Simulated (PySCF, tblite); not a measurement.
**C5H13B2P: geometry, infrared bands and NMR shifts**

Aim: predict the infrared bands and NMR shifts of C5H13B2P (`BPBC(C)(C)C=C`).

Programs: tblite 0.8.0 and PySCF 2.14.0, with density-fitted response routines of our own. Each step states its level of theory. These are calculated values for one molecule in the gas phase, unless marked as measured. Atoms are numbered from 0 throughout.

## (1) The starting structure

21 atoms, charge 0, multiplicity 1; geometry from: force field or distance geometry start.

Bonds of the start (Å): B0–P1 1.94, P1–B2 1.93, B2–C3 1.61, C3–C4 1.50, C3–C5 1.52, C3–C6 1.48, C6–C7 1.32, B0–H8 1.20, B0–H9 1.19, P1–H10 1.45, B2–H11 1.18, C4–H12 1.11, C4–H13 1.10, C4–H14 1.11, C5–H15 1.11, C5–H16 1.12, C5–H17 1.12, C6–H18 1.09, C7–H19 1.09, C7–H20 1.09.

## (2) Geometry optimisation with GFN2-xTB

The job: settings as JSON, then the geometry in Å.

```
{"job": {"kind": "relax", "xc": "GFN2-xTB", "basis": "xTB"}, "charge": 0, "multiplicity": 1}
B      3.596600    -0.228300     0.968500
P      1.929400    -1.221700     0.953300
B      0.951700    -0.465500    -0.526900
C     -0.547500     0.091600    -0.328800
C     -0.481100     1.544700     0.018600
C     -1.232300    -0.120000    -1.669800
C     -1.272400    -0.654200     0.724400
C     -2.418800    -0.238600     1.235100
H      4.375100    -0.596100     0.135700
H      3.460500     0.946100     1.074200
H      2.260000    -2.611000     0.681200
H      1.548900     0.021500    -1.416700
H     -0.026700     2.053000    -0.860600
H     -1.468900     2.004400     0.130400
H      0.196100     1.789500     0.859700
H     -1.183900    -1.205500    -1.897500
H     -2.310500     0.184700    -1.631200
H     -0.688600     0.431800    -2.479000
H     -0.850100    -1.576800     1.111200
H     -2.915800     0.679000     0.911900
H     -2.930800    -0.811700     2.005600
```

The run is started by

```console
> OMP_NUM_THREADS=1 python probes_run.py task.json out
```

The driver reads the jobs from task.json and runs them one after another.

Output:

```text
step      E/eV     max force
  0    -604.23275    2.647
  1    -604.54422    2.137
  2    -604.80709    1.227
  3    -604.95433    1.415
  4    -605.05663    0.815
  5    -605.09681    0.468
  6    -605.11571    0.484
  7    -605.13757    0.517
  8    -605.16106    0.502
  9    -605.18358    0.505
 10    -605.20301    0.293
 11    -605.21617    0.253
 12    -605.22603    0.278
 13    -605.23407    0.228
 14    -605.23968    0.205
 15    -605.24473    0.183
 16    -605.24950    0.176
 17    -605.25380    0.208
 18    -605.25795    0.208
 19    -605.26269    0.216
 20    -605.26927    0.220
 21    -605.27912    0.254
 22    -605.29337    0.304
 23    -605.31068    0.330
 24    -605.32609    0.315
 25    -605.33980    0.286
 26    -605.35425    0.336
 27    -605.35830    0.422
 28    -605.37022    0.201
 29    -605.37373    0.161
 30    -605.37869    0.142
 31    -605.38278    0.139
 32    -605.38848    0.158
 33    -605.39384    0.162
 34    -605.40081    0.168
 35    -605.40836    0.172
 36    -605.41630    0.198
 37    -605.42332    0.201
 38    -605.42981    0.186
 39    -605.43713    0.219
 40    -605.44588    0.251
 41    -605.45525    0.265
 42    -605.46462    0.269
 43    -605.47433    0.302
 44    -605.48596    0.243
 45    -605.49677    0.249
 46    -605.50862    0.252
 47    -605.52050    0.255
 48    -605.53376    0.268
 49    -605.54625    0.452
 50    -605.55785    0.348
 51    -605.57299    0.408
 52    -605.59750    0.494
 53    -605.61909    0.329
 54    -605.64158    0.338
 55    -605.65941    0.289
 56    -605.66797    0.365
 57    -605.68148    0.254
 58    -605.69141    0.210
 59    -605.70687    0.351
 60    -605.71468    0.210
 61    -605.72515    0.253
 62    -605.73610    0.210
 63    -605.74219    0.201
 64    -605.74827    0.184
 65    -605.75222    0.118
 66    -605.75455    0.091
 67    -605.75634    0.111
 68    -605.75816    0.092
 69    -605.75989    0.095
 70    -605.76147    0.123
 71    -605.76344    0.150
 72    -605.76612    0.102
 73    -605.76793    0.085
 74    -605.76994    0.092
 75    -605.77200    0.104
 76    -605.77394    0.110
 77    -605.77528    0.067
 78    -605.77615    0.065
 79    -605.77678    0.065
 80    -605.77735    0.063
 81    -605.77791    0.048
 82    -605.77835    0.049
 83    -605.77887    0.052
 84    -605.77956    0.063
 85    -605.78044    0.065
 86    -605.78126    0.058
 87    -605.78188    0.043
 88    -605.78234    0.047
 89    -605.78278    0.049
 90    -605.78327    0.055
 91    -605.78382    0.064
 92    -605.78435    0.057
 93    -605.78479    0.041
 94    -605.78515    0.035
 95    -605.78544    0.039
 96    -605.78572    0.055
 97    -605.78603    0.049
 98    -605.78644    0.043
 99    -605.78683    0.034
100    -605.78711    0.036
101    -605.78734    0.038
102    -605.78762    0.036
103    -605.78803    0.046
104    -605.78855    0.049
105    -605.78907    0.042
106    -605.78951    0.048
107    -605.78986    0.046
108    -605.79013    0.040
109    -605.79032    0.028
110    -605.79046    0.022
111    -605.79056    0.021
112    -605.79062    0.019
113    -605.79068    0.017
114    -605.79074    0.022
115    -605.79081    0.019
116    -605.79091    0.024
117    -605.79106    0.030
118    -605.79122    0.029
119    -605.79138    0.033
120    -605.79156    0.034
121    -605.79178    0.035
122    -605.79205    0.033
123    -605.79234    0.037
124    -605.79270    0.049
125    -605.79323    0.060
126    -605.79409    0.074
127    -605.79529    0.126
128    -605.79721    0.120
129    -605.79929    0.096
130    -605.80053    0.096
131    -605.80127    0.146
132    -605.80230    0.059
133    -605.80325    0.051
134    -605.80570    0.056
135    -605.80761    0.131
136    -605.81003    0.125
137    -605.81311    0.159
138    -605.81566    0.156
139    -605.81550    0.295
140    -605.82132    0.136
141    -605.82373    0.135
142    -605.82987    0.148
143    -605.83379    0.327
144    -605.83777    0.150
145    -605.84106    0.120
146    -605.84515    0.246
147    -605.84829    0.103
148    -605.85018    0.120
149    -605.85316    0.126
150    -605.85568    0.148
151    -605.85941    0.188
152    -605.86413    0.172
153    -605.86951    0.239
154    -605.87230    0.142
155    -605.87702    0.211
156    -605.88052    0.150
157    -605.88440    0.147
158    -605.88698    0.144
159    -605.88911    0.121
160    -605.89001    0.213
161    -605.89195    0.102
162    -605.89364    0.099
163    -605.89771    0.136
164    -605.90171    0.167
165    -605.90589    0.122
166    -605.90860    0.113
167    -605.91085    0.093
168    -605.91299    0.089
169    -605.91463    0.096
170    -605.91525    0.119
171    -605.91609    0.064
172    -605.91650    0.060
173    -605.91699    0.034
174    -605.91729    0.038
175    -605.91765    0.034
176    -605.91789    0.034
177    -605.91811    0.030
178    -605.91831    0.026
179    -605.91851    0.027
180    -605.91871    0.030
181    -605.91894    0.040
182    -605.91920    0.050
183    -605.91948    0.051
184    -605.91975    0.043
185    -605.92006    0.040
186    -605.92041    0.042
187    -605.92083    0.039
188    -605.92128    0.066
189    -605.92170    0.075
190    -605.92212    0.066
191    -605.92256    0.045
192    -605.92295    0.046
193    -605.92326    0.043
194    -605.92343    0.025
195    -605.92352    0.021
196    -605.92358    0.018
197    -605.92364    0.022
198    -605.92370    0.021
199    -605.92376    0.017
200    -605.92382    0.021
201    -605.92389    0.026
202    -605.92398    0.026
203    -605.92411    0.027
204    -605.92427    0.027
205    -605.92445    0.033
206    -605.92466    0.032
207    -605.92491    0.030
208    -605.92518    0.036
209    -605.92539    0.028
210    -605.92550    0.021
211    -605.92557    0.021
212    -605.92564    0.017
213    -605.92572    0.015
214    -605.92581    0.016
215    -605.92588    0.020
216    -605.92594    0.020
217    -605.92600    0.017
218    -605.92606    0.014
219    -605.92612    0.015
220    -605.92617    0.014
221    -605.92622    0.017
222    -605.92629    0.018
223    -605.92636    0.018
224    -605.92642    0.019
225    -605.92649    0.016
226    -605.92658    0.019
227    -605.92668    0.021
228    -605.92678    0.019
229    -605.92685    0.014
230    -605.92689    0.011
231    -605.92692    0.012
232    -605.92695    0.012
233    -605.92697    0.009
```

Along the way: (not every step is listed)

```
step  energy from step 0 (eV)  largest force (eV/Å)
   0                   0.0000                2.6469
   1                  -0.3115                2.1367
   2                  -0.5743                1.2274
   3                  -0.7216                1.4147
   4                  -0.8239                0.8145
   5                  -0.8641                0.4680
   6                  -0.8830                0.4836
   7                  -0.9048                0.5173
   8                  -0.9283                0.5022
  30                  -1.1459                0.1425
  52                  -1.3647                0.4944
  74                  -1.5372                0.0922
  96                  -1.5530                0.0554
 118                  -1.5585                0.0295
 140                  -1.5886                0.1363
 162                  -1.6609                0.0993
 184                  -1.6870                0.0434
 206                  -1.6919                0.0320
 228                  -1.6940                0.0190
 229                  -1.6941                0.0140
 230                  -1.6941                0.0114
 231                  -1.6942                0.0122
 232                  -1.6942                0.0116
 233                  -1.6942                0.0092
```

Distances of close pairs at the start and the end, largest changes first:

```
  bond  before (Å)  after (Å)  change (Å)
 B0–P1       1.941      1.797      -0.143
 P1–B2       1.928      1.814      -0.114
P1–H10       1.454      1.376      -0.078
 C3–C4       1.496      1.539      +0.044
C5–H17       1.120      1.088      -0.032
C5–H16       1.121      1.089      -0.032
 C3–C6       1.480      1.509      +0.029
 B0–H8       1.198      1.169      -0.028
```

The final coordinates are the input of the step that follows.

## (3) Infrared spectrum with GFN2-xTB

The job: settings as JSON, then the geometry in Å.

```
{"job": {"kind": "ir", "xc": "GFN2-xTB", "basis": "xTB"}, "charge": 0, "multiplicity": 1}
B      2.869987    -0.221250     1.510338
P      2.293469    -0.877648    -0.060573
B      0.659116    -0.864219    -0.847734
C     -0.471294     0.217721    -0.497033
C      0.085871     1.649662    -0.406552
C     -1.615556     0.214563    -1.517969
C     -0.946289    -0.188038     0.877084
C     -2.073222    -0.806602     1.183508
H      3.840454    -0.658147     1.994912
H      2.303289     0.663306     2.025213
H      2.999149    -1.992753    -0.449494
H      0.434412    -1.700096    -1.637314
H      0.474731     1.962464    -1.373965
H     -0.701017     2.343205    -0.111595
H      0.892370     1.711087     0.320493
H     -2.008293    -0.787583    -1.664956
H     -2.425444     0.862976    -1.187407
H     -1.253819     0.577409    -2.477624
H     -0.246965     0.055620     1.668793
H     -2.807394    -1.085049     0.447941
H     -2.312474    -1.059684     2.203463
```

Output:

```text
mode    cm-1     km/mol
  1      52.2      0.69
  2      53.6      0.20
  3      68.7      3.84
  4     137.2      0.13
  5     164.1      4.13
  6     203.7      6.44
  7     216.5      0.34
  8     244.9      0.20
  9     268.2      0.16
 10     291.7      0.59
 11     323.9      0.15
 12     367.5      2.14
 13     405.1      0.58
 14     518.0      0.15
 15     553.5     13.29
 16     618.5      6.47
 17     670.4     53.44
 18     693.4     22.71
 19     724.1      2.51
 20     773.3     68.95
 21     795.2      1.11
 22     860.3     17.74
 23     884.0     27.32
 24     900.7      4.14
 25     915.1     33.35
 26     963.6      2.34
 27     967.8      4.77
 28    1012.0     13.50
 29    1019.8     10.06
 30    1040.6     32.98
 31    1064.2    147.75
 32    1162.4     12.74
 33    1172.4     80.85
 34    1188.6      7.18
 35    1239.6      0.53
 36    1309.1      3.88
 37    1398.7      2.09
 38    1411.1      1.61
 39    1420.9      1.77
 40    1493.8      1.04
 41    1498.7      1.26
 42    1507.3      2.10
 43    1518.6      4.40
 44    1697.2     19.17
 45    2384.8    103.13
 46    2626.3    123.70
 47    2626.5     77.62
 48    2663.8    115.36
 49    3007.0     23.59
 50    3014.9     58.14
 51    3020.2     15.06
 52    3030.7     66.02
 53    3031.7      4.48
 54    3037.2     50.01
 55    3046.3     34.38
 56    3099.5     33.61
 57    3130.9     38.73
```

The strongest bands and the atoms that carry them (share of the mass-weighted mode):

```
cm⁻¹  km/mol                      atoms
 773    69.0  H9 38 %, H8 33 %, B0 23 %
1064   147.8          H11 35 %, B2 29 %
1172    80.8  H9 40 %, H8 39 %, B0 17 %
2385   103.1                   H10 97 %
2626   123.7           H9 56 %, H8 39 %
2626    77.6                   H11 91 %
2664   115.4  H8 53 %, H9 35 %, B0 11 %
3031    66.0         H17 67 %, H12 12 %
```

## (4) NMR shieldings: PBE0/pcSseg-1

Settings changed since step 3:

```diff
@@ -1,2 +1,2 @@
-{"job": {"kind": "ir", "xc": "GFN2-xTB", "basis": "xTB"}, "charge": 0, "multiplicity": 1}
+{"job": {"kind": "nmr", "xc": "PBE0", "basis": "pcSseg-1"}, "charge": 0, "multiplicity": 1}
 B      2.869987    -0.221250     1.510338
```

Level: GIAO PBE0/pcSseg-1 NMR shielding, non-relativistic, gas phase.

Output:

```text
coarse grid: 17288 points
cycle   1  E = -588.7655838225  dE =  7.034e-01  |g| = 4.185e-01  |ddm| = 3.959e+00
cycle   2  E = -588.7613110223  dE =  4.273e-03  |g| = 4.503e-01  |ddm| = 8.894e-01
cycle   3  E = -588.8169646573  dE = -5.565e-02  |g| = 4.809e-02  |ddm| = 5.073e-01
cycle   4  E = -588.8173600926  dE = -3.954e-04  |g| = 3.006e-02  |ddm| = 7.703e-02
cycle   5  E = -588.8175622619  dE = -2.022e-04  |g| = 9.510e-03  |ddm| = 3.096e-02
cycle   6  E = -588.8175862924  dE = -2.403e-05  |g| = 2.077e-03  |ddm| = 1.100e-02
cycle   7  E = -588.8175873664  dE = -1.074e-06  |g| = 4.459e-04  |ddm| = 2.536e-03
final grid: 160224 points
cycle   8  E = -588.8646490792  dE = -7.550e-05  |g| = 9.592e-03  |ddm| = 4.859e-02
cycle   9  E = -588.8646391714  dE =  9.908e-06  |g| = 1.136e-02  |ddm| = 2.087e-02
cycle  10  E = -588.8646741064  dE = -3.494e-05  |g| = 1.610e-03  |ddm| = 1.262e-02
cycle  11  E = -588.8646747263  dE = -6.198e-07  |g| = 4.555e-04  |ddm| = 1.829e-03
cycle  12  E = -588.8646747785  dE = -5.223e-08  |g| = 1.167e-04  |ddm| = 4.972e-04
cycle  13  E = -588.8646747820  dE = -3.535e-09  |g| = 3.240e-05  |ddm| = 1.534e-04
cycle  14  E = -588.8646747823  dE = -2.620e-10  |g| = 5.657e-06  |ddm| = 3.514e-05
converged SCF energy = -588.8646747823

GIAO shielding tensors (ppm)
atom      isotropic    diamagn.    paramagn.     s11        s22        s33       span
  0 B       37.183     197.807    -160.624    -39.357      6.330    144.575    183.932
  1 P      337.357     972.432    -635.075    104.899    442.292    464.880    359.981
  2 B       29.946     196.160    -166.215    -40.889     12.464    118.262    159.151
  3 C      143.501     247.301    -103.800    114.636    147.270    168.597     53.961
  4 C      154.834     249.504     -94.670    133.900    150.317    180.286     46.386
  5 C      159.633     247.269     -87.636    136.017    161.661    181.222     45.205
  6 C       31.412     259.918    -228.505    -80.188     39.300    135.125    215.313
  7 C       66.856     254.266    -187.411    -43.532     73.789    170.309    213.841
  8 H       24.175      28.970      -4.795     18.510     26.706     27.308      8.798
  9 H       24.223      31.368      -7.145     17.161     26.595     28.914     11.753
 10 H       26.784      30.877      -4.094     22.351     25.044     32.956     10.605
 11 H       24.360      31.919      -7.559     19.039     25.184     28.859      9.820
 12 H       30.421      32.040      -1.619     27.043     28.087     36.133      9.090
 13 H       30.588      31.938      -1.350     26.764     28.806     36.193      9.429
 14 H       29.693      33.406      -3.714     25.027     28.844     35.207     10.180
 15 H       30.006      31.907      -1.901     26.383     27.413     36.222      9.839
 16 H       30.854      31.477      -0.623     27.499     28.504     36.558      9.059
 17 H       30.299      30.808      -0.509     26.671     28.310     35.917      9.246
 18 H       25.575      35.610     -10.034     22.701     24.716     29.309      6.607
 19 H       26.494      32.711      -6.216     23.139     24.751     31.593      8.453
 20 H       26.349      30.161      -3.812     23.698     24.984     30.365      6.667
```

Wall time 82 s (1 thread of Arm Neoverse N1, shared host); peak memory 1 GiB.

Shifts follow as δ = σ(reference) − σ, with reference shieldings (ppm) from runs at the same level and on the same kind of geometry: 1H TMS 31.72, 13C TMS 186.9, 31P H3PO4 318.4, 11B BF3·OEt2 100.1. The references are single molecules in the gas phase, so shifts against H2O, NH3, PH3, H3PO4 or CFCl3 are not on the usual liquid scales and can be off by tens of ppm. Atoms listed in one row are averaged.

```
                       atoms                                       environment  σ (ppm)  δ (ppm)  δ scaled to CDCl3
                          C6                                         alkene CH     31.4    155.5              149.9
                          C7                              terminal =CH2 carbon     66.9    120.1              115.3
                          C3  allylic fully substituted sp3 carbon bonded to B    143.5     43.4               40.5
                      C4, C5                                     methyl carbon    157.2     29.7               27.1
                      H8, H9                   hydrogen on a boron bonded to P    24.20     7.52                  –
                         H11                hydrogen on a boron bonded to C, P    24.36     7.36                  –
                         H18                          hydrogen on an alkene CH    25.58     6.14               5.90
                         H20                hydrogen on a terminal =CH2 carbon    26.35     5.37               5.17
                         H19                hydrogen on a terminal =CH2 carbon    26.49     5.22               5.03
                         H10            hydrogen on a phosphorus bonded to 2 B    26.78     4.93                  –
H12, H13, H14, H15, H16, H17                       hydrogen on a methyl carbon    30.31     1.41               1.43
                          B2                           boron bonded to C, P, H     29.9     70.1                  –
                          B0                            boron bonded to P, 2 H     37.2     62.9                  –
                          P1                       phosphorus bonded to 2 B, H    337.4    -19.0                  –
```

The scaled column applies a straight-line fit of computed shieldings to shifts measured in CDCl3 (root-mean-square error 0.16 ppm for H, 1.9 ppm for C).

Charges from the same density, by scheme (e):

```
 atoms  Mulliken    IAO  Hirshfeld  ESP fit
    B0     -0.06  -0.28       0.04     0.12
    P1     -0.21   0.34       0.07    -0.27
    B2      0.27  -0.10       0.09     0.03
    C3     -0.65  -0.07      -0.04     0.67
C4, C5     -0.16  -0.40      -0.12    -0.62
    C6     -0.16  -0.12      -0.03    -0.31
    C7     -0.13  -0.33      -0.10    -0.44
```

Mayer bond orders: B0–P1 1.30, P1–B2 1.18, B2–C3 0.89, C3–C4 1.02, C3–C5 1.06, C3–C6 0.96, C6–C7 1.99.

## (5) Outcome

| quantity | value |
| --- | --- |
| strongest single infrared mode (GFN2-xTB) | 1064 cm⁻¹, 148 km/mol |
| zero-point energy (GFN2-xTB) | 105.1 kcal/mol |
| 13C shifts against TMS (PBE0/pcSseg-1, means over atoms taken as alike) | 155.5, 120.1, 43.4, 29.7 ppm |
| 1H shifts against TMS (PBE0/pcSseg-1, means over atoms taken as alike) | 7.52, 7.36, 6.14, 5.37, 5.22, 4.93, 1.41 ppm |
| 11B shifts against BF3·OEt2 (PBE0/pcSseg-1) | 70.1, 62.9 ppm |
| 31P shifts against H3PO4 (PBE0/pcSseg-1) | -19.0 ppm |

The optimisation took 233 steps and gained 1.694 eV; among the close pairs (by a distance rule), B0–P1 changed most, from 1.941 to 1.797 Å. All 57 modes are real, so the xTB geometry is a minimum. Unscaled tight-binding wavenumbers are off by several per cent, some by more. Its intensities can rank the bands wrongly. C6 (alkene CH) lies farthest downfield among carbon, at 155.5 ppm; the olefinic region. At PBE0/pcSseg-1: Shielding is most anisotropic at P1 (span 360 ppm, paramagnetic term -635 ppm).
